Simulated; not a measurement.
**Be2Cd2S: a trial structure relaxed**

Aim: relax a trial structure of Be2Cd2S and see where it ends.

Method: DFT PBE, scalar-relativistic, plane waves, PAW.

### Step 1. The starting structure

The structure is hexagonal, space group P-6m2 (No. 187). The conventional cell has a = 3.448 Å, b = 3.448 Å, c = 8.451 Å, α = 90.00°, β = 90.00°, γ = 120.00°. Be (site symmetry 3m) is surrounded by 3 Cd at 2.07 Å and 1 S at 2.10 Å. Cd (site symmetry 3m) is surrounded by 3 Be at 2.07 Å. Around S (site symmetry -6m2) lie 2 Be at 2.10 Å.

As a file:

```cif
data_structure
_symmetry_space_group_name_H-M 'P-6m2'
_symmetry_Int_Tables_number 187
_cell_length_a 3.4480
_cell_length_b 3.4480
_cell_length_c 8.4512
_cell_angle_alpha 90.000
_cell_angle_beta 90.000
_cell_angle_gamma 120.000
_cell_volume 87.01
loop_
_atom_site_label
_atom_site_type_symbol
_atom_site_symmetry_multiplicity
_atom_site_Wyckoff_symbol
_atom_site_fract_x
_atom_site_fract_y
_atom_site_fract_z
_atom_site_occupancy
Be1 Be 2 g 0.00000 0.00000 0.24849 1
Cd1 Cd 2 i 0.66667 0.33333 0.31739 1
S1 S 1 a 0.00000 0.00000 0.00000 1
```

The cell is invented: random cell by space group and Wyckoff sites (P-6m2, No. 187). Its size is a rough estimate.

### Step 2. A first look at the guess

File input.yaml:

```yaml
crystal:
  lattice:
    - [3.44799426, 0.0, 0.0]
    - [-1.72399713, 2.98605062, 0.0]
    - [0.0, 0.0, 8.45116781]
  atoms:
    - { symbol: Be, position: [0.0, 0.0, 0.24849386] }
    - { symbol: Be, position: [0.0, 0.0, 0.75150614] }
    - { symbol: Cd, position: [0.66666667, 0.33333333, 0.31739014] }
    - { symbol: Cd, position: [0.66666667, 0.33333333, 0.68260986] }
    - { symbol: S, position: [0.0, 0.0, 0.0] }
basis:
  ecutwfc: 420
kpoints:
  mp_grid: { grid: [6, 6, 2] }
hamiltonian:
  xc: pbe
scf:
  occupations: { method: gaussian, width: 0.1 }
  lower_state_search: "off"
output:
  forces: true
  stress: true
  eigenvalues: true
```

Command:

```console
> dft run input.yaml --threads 1 --pin off --max-ram 2560MiB --backend cpu --events-out ev --progress --plain --runs-dir out
```

What it wrote (excerpt; [...] marks lines left out):

```text
[...]
SCF converged after 11 iterations
Free energy (F): -17591.135153 eV
[...]
E sigma→0 (E₀):  -17591.124359 eV
Entropy (-TS):   -0.021589 eV (-4.318 meV/atom)
Fermi energy:    9.437607 eV
[...]
--- Forces (eV/Å), atoms counted from 1 ---
  atom   1  Be     0.00000000     0.00000000    -3.92460077
  atom   2  Be     0.00000000     0.00000000     3.92460077
  atom   3  Cd    -0.00000000     0.00000000     2.20066947
  atom   4  Cd    -0.00000000     0.00000000    -2.20066947
  atom   5  S      0.00000000     0.00000000     0.00000000
[...]
--- Stress (GPa, compression-positive) ---
       30.714579       0.000000       0.000000
        0.000000      30.714579       0.000000
        0.000000       0.000000      -4.785677
  P = ⅓ Tr σ = 18.8812 GPa (188.812 kbar)
--- Band table (eV; the first three rows and the last of 14) ---
[...]
```

It took 2.5 s on 1 thread of Intel Xeon 6975P-C (Granite Rapids), shared host; peak memory 0.38 GiB.

The probe gives pressure 18.9 GPa, largest force 3.92 eV/Å, gap on this mesh none (metal). A cheap, loose relaxation comes first.

### Step 3. Coarse relaxation

Edit input.yaml of step 2 so:

```diff
@@ -24 +24,6 @@
   eigenvalues: true
+relax:
+  adjacent_minimum: "off"
+  f_tol: 0.04
+  max_steps: 70
+  cell: { stress_tol: 0.4 }
```

Command:

```console
> dft run input.yaml --threads 1 --pin off --max-ram 2560MiB --backend cpu --events-out ev --progress --plain --runs-dir out
```

What it wrote:

```text
Warning: RAYON_NUM_THREADS=1 ignored (pool sized by the plan → 1); use --threads N
Engine: dft, x86_64-unknown-linux-gnu
Pseudopotentials: kind: paw
Pseudopotential: Be, paw, valence charge 2, recommended cutoff 420 eV (normal), Be.paw
Pseudopotential: Cd, paw, valence charge 20, recommended cutoff 420 eV (normal), Cd.paw
Pseudopotential: S, paw, valence charge 6, recommended cutoff 420 eV (normal), S.paw
Functional definition: PBE
  parameter kappa = 0.804
  parameter beta = 0.06672455060314922
  exchange = pbe_x(kappa = kappa, mu = beta*pi^2/3)
  correlation = pbe_c(beta = beta)
Crystal: 5 atoms, lattice volume = 87.012 Å³
Basis set: ecut = 420 eV, 1661 PW (Γ), exchange–correlation on 48×48×120 points (8 copies of the dense FFT grid, shifted against one another)
Bands: 30, of which v1, the nominal top of the filled ones, is band 25 counted from 1 (24 counted from 0)
Symmetry: 12 space group operations
Space group: P-6m2 (ITA 187), of the structure as read, at distance tolerance 4.4e-5 Å
k-points: 14 of 72 (time reversal used)
Non-local potential: Be, projectors of the file, l = 0: 2, l = 1: 2, l = 2: 1
Non-local potential: Cd, projectors of the file, l = 0: 3, l = 1: 2, l = 2: 2, l = 3: 1
Non-local potential: S, projectors of the file, l = 0: 2, l = 1: 2, l = 2: 2
PAW form: soft (Blöchl's): semilocal exchange-correlation on the pseudo side does not see the compensation charge
PAW one-centre angular grid: Be, 110 points (default); XC on 64 Gauss nodes
PAW one-centre angular grid: Cd, 590 points (default); XC on 64 Gauss nodes
PAW one-centre angular grid: S, 110 points (default); XC on 64 Gauss nodes
Initial density: superposition of atomic densities (neutral atoms: chi_scale 0, normalization atom), corrected by the library's trained network
Initial wavefunctions: pseudopotential atomic-orbital guess
Functional: x = pbe(κ = 0.804, μ = 0.2195149727645171), c = pbe(β = 0.06672455060314922)
SCF iter   1: F=—  HF=-17591.233673 eV  |F-HF|=—  |Δ(HF+E_count)|=         —  Δρ=1.23e-2  dr2=1.01e0  ethr=1.77e-3  ⟨swp⟩=6.6  Hψ=1946  notcnv=0
preconditioner: auto → Kerker (q_TF=auto, 2.488 Å⁻¹)  [metal: Δε(μ)=0.031 eV  Ē_g=10.355 eV  σ=0.100 eV  W_gap=0.17  n_scr=24 (ndim 8)  ℏωp=23.2 eV  f_vac=0.003  D(μ)=2.64/eV (n_scr^D=24)]
SCF iter   2: F=—  HF=-17591.160320 eV  |F-HF|=—  |Δ(HF+E_count)|=   7.34e-2  Δρ=4.17e-3  dr2=1.85e-1  ethr=1.77e-3  ⟨swp⟩=1.2  Hψ=535  notcnv=0  defer=1
SCF iter   3: F=—  HF=-17591.142148 eV  |F-HF|=—  |Δ(HF+E_count)|=   1.82e-2  Δρ=2.39e-3  dr2=5.80e-2  ethr=3.71e-4  ⟨swp⟩=1.2  Hψ=417  notcnv=0  defer=5
SCF iter   4: F=—  HF=-17591.135236 eV  |F-HF|=—  |Δ(HF+E_count)|=   6.91e-3  Δρ=1.78e-3  dr2=6.31e-3  ethr=1.16e-4  ⟨swp⟩=1.9  Hψ=444  notcnv=0  defer=5
SCF iter   5: F=—  HF=-17591.135699 eV  |F-HF|=—  |Δ(HF+E_count)|=   4.63e-4  Δρ=1.11e-3  dr2=7.74e-3  ethr=1.26e-5  ⟨swp⟩=2.0  Hψ=650  notcnv=0  defer=5
SCF iter   6: F=—  HF=-17591.135245 eV  |F-HF|=—  |Δ(HF+E_count)|=   4.53e-4  Δρ=4.17e-4  dr2=9.67e-4  ethr=1.26e-5  ⟨swp⟩=1.0  Hψ=421  notcnv=0  defer=5
SCF iter   7: F=—  HF=-17591.135192 eV  |F-HF|=—  |Δ(HF+E_count)|=   5.34e-5  Δρ=9.26e-5  dr2=1.08e-5  ethr=1.93e-6  ⟨swp⟩=1.1  Hψ=422  notcnv=0  defer=5
SCF iter   8: F=—  HF=-17591.135153 eV  |F-HF|=—  |Δ(HF+E_count)|=   3.88e-5  Δρ=4.70e-5  dr2=4.87e-6  ethr=2.17e-8  ⟨swp⟩=2.5  Hψ=587  notcnv=0  defer=7
SCF iter   9: F=—  HF=-17591.135153 eV  |F-HF|=—  |Δ(HF+E_count)|=   2.54e-7  Δρ=1.87e-5  dr2=1.59e-6  ethr=9.74e-9  ⟨swp⟩=2.7  Hψ=657  notcnv=0  defer=7
SCF iter  10: F=—  HF=-17591.135153 eV  |F-HF|=—  |Δ(HF+E_count)|=   7.28e-8  Δρ=5.97e-6  dr2=1.77e-7  ethr=3.17e-9  ⟨swp⟩=1.0  Hψ=412  notcnv=0  defer=7
SCF iter  11: F=-17591.135153 eV  HF=-17591.135153 eV  |F-HF|=1.74e-9  |Δ(HF+E_count)|=   5.05e-9  Δρ=1.42e-6  dr2=3.64e-9  ethr=2.00e-10  ⟨swp⟩=6.6  Hψ=1251  notcnv=0
SCF 1 converged in 11 iterations: F = -17591.135153 eV  dr2 = 3.64e-9
relax step   1: F+E_penalty+E_count = -17591.13515291 eV  Δ(F+E_penalty+E_count) = +0.000e0 eV  max|allowed force component| = 3.925e0 eV/Å  Δτ_max = 0.0000 Å  P = +18.881 GPa  Ω = 87.012 Å³  (11 SCF iters, dr2 threshold 1.00e-7 eV, accepted)
Crystal: 5 atoms, lattice volume = 96.192 Å³
Basis set: ecut = 420 eV, 1853 PW (Γ), exchange–correlation on 48×48×120 points (8 copies of the dense FFT grid, shifted against one another)
Initial density: handed on by an earlier stage of this run
Initial wavefunctions: those handed on with the density
iter 1 solved again at ethr=1.22e-3 eV; its pass at ethr=3.10e-3 eV (dr2=6.12e-1 eV) is discarded
SCF iter   1: F=—  HF=-17593.327908 eV  |F-HF|=—  |Δ(HF+E_count)|=         —  Δρ=1.43e-2  dr2=6.12e-1  ethr=1.22e-3  ⟨swp⟩=1.0  Hψ=2241  notcnv=0
preconditioner: auto → LDOS  [insulator: Δε(μ)=0.096 eV  Ē_g=10.209 eV  σ=0.100 eV  W_gap=0.50  n_scr=24 (ndim 8)  ℏωp=22.1 eV  f_vac=0.011  D(μ)=2.12/eV (n_scr^D=4)  ε∞_Penn≈5.7  β→1.0]
SCF iter   2: F=—  HF=-17593.219953 eV  |F-HF|=—  |Δ(HF+E_count)|=   1.08e-1  Δρ=1.03e-2  dr2=8.94e-2  ethr=1.22e-3  ⟨swp⟩=2.5  Hψ=727  notcnv=0
preconditioner: auto → Resta (q_TF=auto, 2.446 Å⁻¹)  ε∞=5.9  [insulator: Δε(μ)=0.202 eV  Ē_g=9.957 eV  σ=0.100 eV  W_gap=0.68  n_scr=24 (ndim 8)  ℏωp=22.1 eV  f_vac=0.007  D(μ)=1.71/eV (n_scr^D=4)  ε∞_Penn≈5.9  β→0.5]
SCF iter   3: F=—  HF=-17593.196086 eV  |F-HF|=—  |Δ(HF+E_count)|=   2.39e-2  Δρ=2.48e-3  dr2=7.68e-3  ethr=1.79e-4  ⟨swp⟩=2.0  Hψ=909  notcnv=0  defer=9
SCF iter   4: F=—  HF=-17593.194757 eV  |F-HF|=—  |Δ(HF+E_count)|=   1.33e-3  Δρ=9.38e-4  dr2=1.61e-3  ethr=1.54e-5  ⟨swp⟩=2.2  Hψ=648  notcnv=0  defer=9
SCF iter   5: F=—  HF=-17593.194580 eV  |F-HF|=—  |Δ(HF+E_count)|=   1.77e-4  Δρ=3.21e-4  dr2=2.10e-4  ethr=3.21e-6  ⟨swp⟩=1.9  Hψ=449  notcnv=0  defer=9
SCF iter   6: F=—  HF=-17593.194641 eV  |F-HF|=—  |Δ(HF+E_count)|=   6.12e-5  Δρ=7.65e-5  dr2=1.15e-5  ethr=4.19e-7  ⟨swp⟩=2.0  Hψ=488  notcnv=0  defer=9
SCF iter   7: F=—  HF=-17593.194645 eV  |F-HF|=—  |Δ(HF+E_count)|=   3.56e-6  Δρ=2.03e-5  dr2=8.88e-7  ethr=2.30e-8  ⟨swp⟩=2.0  Hψ=652  notcnv=0  defer=9
SCF iter   8: F=-17593.194645 eV  HF=-17593.194645 eV  |F-HF|=6.29e-9  |Δ(HF+E_count)|=   1.14e-7  Δρ=3.81e-6  dr2=2.15e-8  ethr=1.00e-9  ⟨swp⟩=7.1  Hψ=1622  notcnv=0
SCF 2 converged in 8 iterations: F = -17593.194645 eV  dr2 = 2.15e-8
relax step   2: F+E_penalty+E_count = -17593.19464477 eV  Δ(F+E_penalty+E_count) = -2.059e0 eV  max|allowed force component| = 2.813e0 eV/Å  Δτ_max = 0.1093 Å  P = +8.568 GPa  Ω = 96.192 Å³  energy of the carried Pulay correction = -2.304e-3 eV  (8 SCF iters, dr2 threshold 5.00e-7 eV, accepted)
Crystal: 5 atoms, lattice volume = 100.401 Å³
Basis set: ecut = 420 eV, 1997 PW (Γ), exchange–correlation on 48×48×120 points (8 copies of the dense FFT grid, shifted against one another)
iter 1 solved again at ethr=4.62e-4 eV; its pass at ethr=3.10e-3 eV (dr2=2.31e-1 eV) is discarded
SCF iter   1: F=—  HF=-17594.180666 eV  |F-HF|=—  |Δ(HF+E_count)|=         —  Δρ=1.44e-2  dr2=2.35e-1  ethr=4.62e-4  ⟨swp⟩=1.0  Hψ=2159  notcnv=0
preconditioner: auto → Resta (q_TF=auto, 2.429 Å⁻¹)  ε∞=5.5  [insulator: Δε(μ)=0.153 eV  Ē_g=10.225 eV  σ=0.100 eV  W_gap=0.52  n_scr=24 (ndim 8)  ℏωp=21.6 eV  f_vac=0.008  D(μ)=1.23/eV (n_scr^D=2)  ε∞_Penn≈5.5]
SCF iter   2: F=—  HF=-17594.118059 eV  |F-HF|=—  |Δ(HF+E_count)|=   6.26e-2  Δρ=7.06e-3  dr2=4.68e-2  ethr=4.62e-4  ⟨swp⟩=2.0  Hψ=657  notcnv=0
preconditioner: auto → Kerker (q_TF=auto, 2.429 Å⁻¹)  [metal: Δε(μ)=0.130 eV  Ē_g=10.143 eV  σ=0.100 eV  W_gap=0.49  n_scr=24 (ndim 8)  ℏωp=21.6 eV  f_vac=0.007  D(μ)=1.23/eV (n_scr^D=2)]
SCF iter   3: F=—  HF=-17594.102620 eV  |F-HF|=—  |Δ(HF+E_count)|=   1.54e-2  Δρ=1.57e-3  dr2=4.41e-3  ethr=9.36e-5  ⟨swp⟩=2.0  Hψ=720  notcnv=0  defer=1
SCF iter   4: F=—  HF=-17594.101727 eV  |F-HF|=—  |Δ(HF+E_count)|=   8.93e-4  Δρ=5.50e-4  dr2=1.01e-3  ethr=8.82e-6  ⟨swp⟩=2.1  Hψ=662  notcnv=0  defer=1
SCF iter   5: F=—  HF=-17594.101644 eV  |F-HF|=—  |Δ(HF+E_count)|=   8.25e-5  Δρ=2.35e-4  dr2=3.53e-4  ethr=2.02e-6  ⟨swp⟩=2.1  Hψ=655  notcnv=0  defer=1
SCF iter   6: F=—  HF=-17594.101654 eV  |F-HF|=—  |Δ(HF+E_count)|=   9.76e-6  Δρ=9.09e-5  dr2=3.58e-5  ethr=7.05e-7  ⟨swp⟩=2.0  Hψ=451  notcnv=0  defer=1
SCF iter   7: F=—  HF=-17594.101652 eV  |F-HF|=—  |Δ(HF+E_count)|=   1.90e-6  Δρ=2.46e-5  dr2=9.20e-7  ethr=7.16e-8  ⟨swp⟩=2.0  Hψ=653  notcnv=0  defer=1
SCF iter   8: F=-17594.101652 eV  HF=-17594.101652 eV  |F-HF|=7.88e-9  |Δ(HF+E_count)|=   1.55e-7  Δρ=7.77e-6  dr2=1.11e-7  ethr=1.00e-9  ⟨swp⟩=6.5  Hψ=1790  notcnv=0
SCF 3 converged in 8 iterations: F = -17594.101652 eV  dr2 = 1.11e-7
relax step   3: F+E_penalty+E_count = -17594.10165240 eV  Δ(F+E_penalty+E_count) = -9.070e-1 eV  max|allowed force component| = 9.226e-1 eV/Å  Δτ_max = 0.1980 Å  P = +8.212 GPa  Ω = 100.401 Å³  energy of the carried Pulay correction = -3.286e-3 eV  (8 SCF iters, dr2 threshold 5.00e-7 eV, accepted)
[... 12 lines left out ...]
relax step   4: F+E_penalty+E_count = -17594.39965334 eV  Δ(F+E_penalty+E_count) = -2.980e-1 eV  max|allowed force component| = 5.473e-1 eV/Å  Δτ_max = 0.0574 Å  P = +3.693 GPa  Ω = 106.902 Å³  energy of the carried Pulay correction = -4.719e-3 eV  (6 SCF iters, dr2 threshold 5.00e-7 eV, accepted)
[... 14 lines left out ...]
relax step   5: F+E_penalty+E_count = -17594.49524531 eV  Δ(F+E_penalty+E_count) = -9.559e-2 eV  max|allowed force component| = 1.016e-1 eV/Å  Δτ_max = 0.0467 Å  P = +0.339 GPa  Ω = 112.353 Å³  energy of the carried Pulay correction = -5.850e-3 eV  (8 SCF iters, dr2 threshold 5.00e-7 eV, accepted)
[... 11 lines left out ...]
relax step   6: F+E_penalty+E_count = -17594.49622834 eV  Δ(F+E_penalty+E_count) = -9.830e-4 eV  max|allowed force component| = 3.391e-2 eV/Å  Δτ_max = 0.0065 Å  P = +0.082 GPa  Ω = 112.824 Å³  energy of the carried Pulay correction = -5.945e-3 eV  (6 SCF iters, dr2 threshold 5.00e-7 eV, accepted)
Basis set: ecut = 420 eV, 2227 PW (Γ), exchange–correlation on 54×54×128 points (8 copies of the dense FFT grid, shifted against one another)
Initial wavefunctions: pseudopotential atomic-orbital guess (no wavefunctions were taken with the density)
iter 1 solved again at ethr=2.19e-6 eV; its pass at ethr=3.10e-3 eV (dr2=1.09e-3 eV) is discarded
SCF iter   1: F=—  HF=-17594.506015 eV  |F-HF|=—  |Δ(HF+E_count)|=         —  Δρ=2.97e-4  dr2=1.50e-5  ethr=2.19e-6  ⟨swp⟩=2.3  Hψ=2579  notcnv=0
preconditioner: auto → Kerker (q_TF=auto, 2.382 Å⁻¹)  [metal: Δε(μ)=0.068 eV  Ē_g=9.597 eV  σ=0.100 eV  W_gap=0.37  n_scr=36 (ndim 8)  ℏωp=20.4 eV  f_vac=0.006  D(μ)=0.93/eV (n_scr^D=2)]
SCF iter   2: F=—  HF=-17594.506188 eV  |F-HF|=—  |Δ(HF+E_count)|=   1.73e-4  Δρ=1.51e-4  dr2=3.04e-6  ethr=2.99e-8  ⟨swp⟩=2.1  Hψ=647  notcnv=0
SCF iter   3: F=—  HF=-17594.506224 eV  |F-HF|=—  |Δ(HF+E_count)|=   3.65e-5  Δρ=3.41e-5  dr2=1.93e-7  ethr=6.09e-9  ⟨swp⟩=2.0  Hψ=661  notcnv=0
SCF iter   4: F=—  HF=-17594.506225 eV  |F-HF|=—  |Δ(HF+E_count)|=   7.82e-7  Δρ=3.39e-6  dr2=1.05e-8  ethr=3.86e-10  ⟨swp⟩=2.0  Hψ=661  notcnv=0
SCF iter   5: F=-17594.506225 eV  HF=-17594.506225 eV  |F-HF|=3.20e-10  |Δ(HF+E_count)|=   4.47e-9  Δρ=7.24e-7  dr2=1.21e-9  ethr=6.40e-12  ⟨swp⟩=4.9  Hψ=1530  notcnv=0
SCF 7 converged in 5 iterations: F = -17594.506225 eV  dr2 = 1.21e-9
relax step   7: F+E_penalty+E_count = -17594.50622513 eV  Δ(F+E_penalty+E_count) = -9.997e-3 eV  max|allowed force component| = 3.387e-2 eV/Å  Δτ_max = 0.0000 Å  P = +0.245 GPa  Ω = 112.824 Å³  stress off target by 3.49e-1 GPa  SCF on the basis re-selected at this cell (its energy is not comparable with the rows above)  (5 SCF iters)
basis re-selected at this cell: Δ(F+E_penalty+E_count) = -9.997e-3 eV, ΔP = +0.162 GPa vs the last step (what re-selecting the basis moved, of the pressure what is left beyond the Pulay correction that the steps carried, after the strain that the cell walked since its last selection, with what the two solves' SCF thresholds leave and, on support functions, any second-order correction that the steps lacked; it is no measure of the basis error at this ecutwfc). The dense FFT grid was sized anew with the basis: this SCF ran on 27×27×64 points, the steps before it on 24×24×60, so part of this shift can come from that change (see relax.cell in the input reference). This SCF's stress stands 3.49e-1 GPa from its target on what of the cell is left free (relax.cell.stress_tol is 4.00e-1 GPa) and its largest allowed force component is 3.39e-2 eV/Å (relax.f_tol is 4.00e-2 eV/Å): within both
SCF converged after 5 iterations
Free energy (F): -17594.506225 eV
Harris-Foulkes:  -17594.506225 eV  (|F-HF|=3.20e-10)
Internal energy: -17594.501579 eV  (E = F + TS)
E sigma→0 (E₀):  -17594.503902 eV
Entropy (-TS):   -0.004646 eV (-0.929 meV/atom)
Fermi energy:    6.237896 eV
--- Per-component energies (eV) ---
  E_band       = -1096.025619
  E_kinetic    = 1151.450559
  E_local      = -9085.841191  (includes V_loc(G=0)·N_el)
  E_nonlocal   = 101.304346
  E_hartree    = 4194.054952
  E_xc         = -486.472730
  E_vxc        = -567.327556  (∫ρ·V_xc dr)
  E_paw        = -8882.938606  (= ΣΔE_a)
  E_vpaw       = -1083.721189  (= ΣTr[D̂ρ^β])
  E_aug_tail   = 0.000027  (compensation charges beyond the density's cutoff)
  E_ewald      = -4586.058937
  E_smearing   = -0.004646  (= −TS)
  E_closure    = 0.000000  (closes the sum)
  Σ components = -17594.506225   (vs F -17594.506225, Δ=0.00e0)
--- Forces (eV/Å), atoms counted from 1 ---
  atom   1  Be     0.00000000     0.00000000    -0.03387090
  atom   2  Be     0.00000000     0.00000000     0.03387090
  atom   3  Cd    -0.00000000     0.00000000     0.00853993
  atom   4  Cd    -0.00000000     0.00000000    -0.00853993
  atom   5  S      0.00000000     0.00000000     0.00000000
  max |Σ_I F_I| component: 4.30e-16 eV/Å
--- Stress (GPa, compression-positive) ---
        0.349406       0.000000       0.000000
        0.000000       0.349406       0.000000
        0.000000       0.000000       0.035239
  P = ⅓ Tr σ = 0.2447 GPa (2.447 kbar)
--- Band table (eV; the first three rows and the last of 14) ---
  k-point 0: bands = ["-96.4905", "-96.4895", "-57.5843", "-57.5671", "-57.5144", "-57.5144", "-57.5131", "-57.5131", "-6.5068", "-2.7621", "-2.4918", "-2.4918", "-2.4026", "-2.4026", "-2.3640", "-2.3640", "-2.3326", "-2.1895", "-2.1895", "-0.2183", "-0.0958", "2.6177", "5.3576", "5.5748", "5.5748", "10.6765", "10.6765", "11.1707", "12.0491", "12.0491"]
  k-point 1: bands = ["-96.4905", "-96.4895", "-57.5843", "-57.5671", "-57.5144", "-57.5144", "-57.5131", "-57.5131", "-6.5057", "-2.7711", "-2.4908", "-2.4908", "-2.4034", "-2.4034", "-2.3639", "-2.3639", "-2.3306", "-2.1899", "-2.1899", "-0.6735", "1.1653", "1.4013", "5.5775", "5.5775", "6.2730", "9.6880", "10.5608", "10.5608", "12.3623", "12.3623"]
  k-point 2: bands = ["-96.4905", "-96.4895", "-57.5842", "-57.5670", "-57.5148", "-57.5145", "-57.5136", "-57.5132", "-6.3947", "-2.7348", "-2.5309", "-2.4805", "-2.4469", "-2.3954", "-2.3526", "-2.3235", "-2.2655", "-2.2152", "-2.1886", "0.0860", "0.2728", "2.7496", "4.6101", "5.4086", "6.0458", "9.1700", "9.9715", "10.1581", "11.2320", "11.5804"]
  k-point 13: bands = ["-96.4904", "-96.4894", "-57.5841", "-57.5669", "-57.5158", "-57.5157", "-57.5145", "-57.5144", "-5.9550", "-2.6358", "-2.6324", "-2.5924", "-2.4544", "-2.3568", "-2.3385", "-2.2784", "-2.2429", "-2.2015", "-2.0431", "1.4520", "3.0286", "3.5473", "3.5982", "5.2631", "5.5690", "5.6771", "6.0544", "7.4348", "7.4587", "10.3292"]
--- Relaxed structure (6 steps of the walk, 6 accepted, 1 SCFs on fresh bases) ---
  F+E_penalty+E_count = -17594.50622513 eV   max|allowed force component| = 3.387e-2 eV/Å   (the final SCF, on the basis selected at the relaxed cell)
  cell:  # Å, volume = 112.8239 Å³
    - [3.749625485500838, 1.998107950741414e-34, 0.0]
    - [-1.874812742750419, 3.2472709251212857, 0.0]
    - [0.0, 0.0, 9.266053554244827]
  atoms:
    - { symbol: Be, position: [1.0362081607284433e-17, -2.9605947213046753e-17, 0.20085520852867614] }
    - { symbol: Be, position: [1.0362081607284433e-17, -2.9605947213046753e-17, 0.7991447914713238] }
    - { symbol: Cd, position: [0.6666666666666666, 0.33333333333333326, 0.33878393081043084] }
    - { symbol: Cd, position: [0.6666666666666666, 0.33333333333333326, 0.6612160691895692] }
    - { symbol: S, position: [1.0362081607284412e-17, -2.960594721304676e-17, -4.721080073721381e-19] }
```

Run time: 18 s. Hardware: 1 thread of Intel Xeon 6975P-C (Granite Rapids), shared host; peak memory 0.43 GiB.

Step by step:

| step | energy from step 1 (eV/cell) | largest force component (eV/Å) | pressure (GPa) | volume (Å³) |
| --- | --- | --- | --- | --- |
| 1 | 0.0000 | 3.9246 | 18.88 | 87.01 |
| 2 | -2.0595 | 2.8127 | 8.57 | 96.19 |
| 3 | -2.9665 | 0.9226 | 8.21 | 100.40 |
| 4 | -3.2645 | 0.5473 | 3.69 | 106.90 |
| 5 | -3.3601 | 0.1016 | 0.34 | 112.35 |
| 6 | -3.3611 | 0.0339 | 0.08 | 112.82 |
| 7 | -3.3711 | 0.0339 | 0.24 | 112.82 |

Step 1 is the start. Step 7 repeats the geometry before it on a plane-wave basis chosen anew for that cell, so its energy need not be comparable with the rows above.

|  | before | after | change |
| --- | --- | --- | --- |
| a (Å) | 3.448 | 3.750 | +8.7 % |
| b (Å) | 3.448 | 3.750 | +8.7 % |
| c (Å) | 8.451 | 9.266 | +9.6 % |
| volume (Å³/atom) | 17.40 | 22.56 | +29.7 % |
| shortest distance (Å) | 2.074 | 1.861 | -10.3 % |
| space group (0.01 Å) | P-6m2 | P-6m2 | same |

The run keeps the 12 symmetry operations of the start, so it could not have lowered the symmetry.

(Continued in part 2 of 3.)
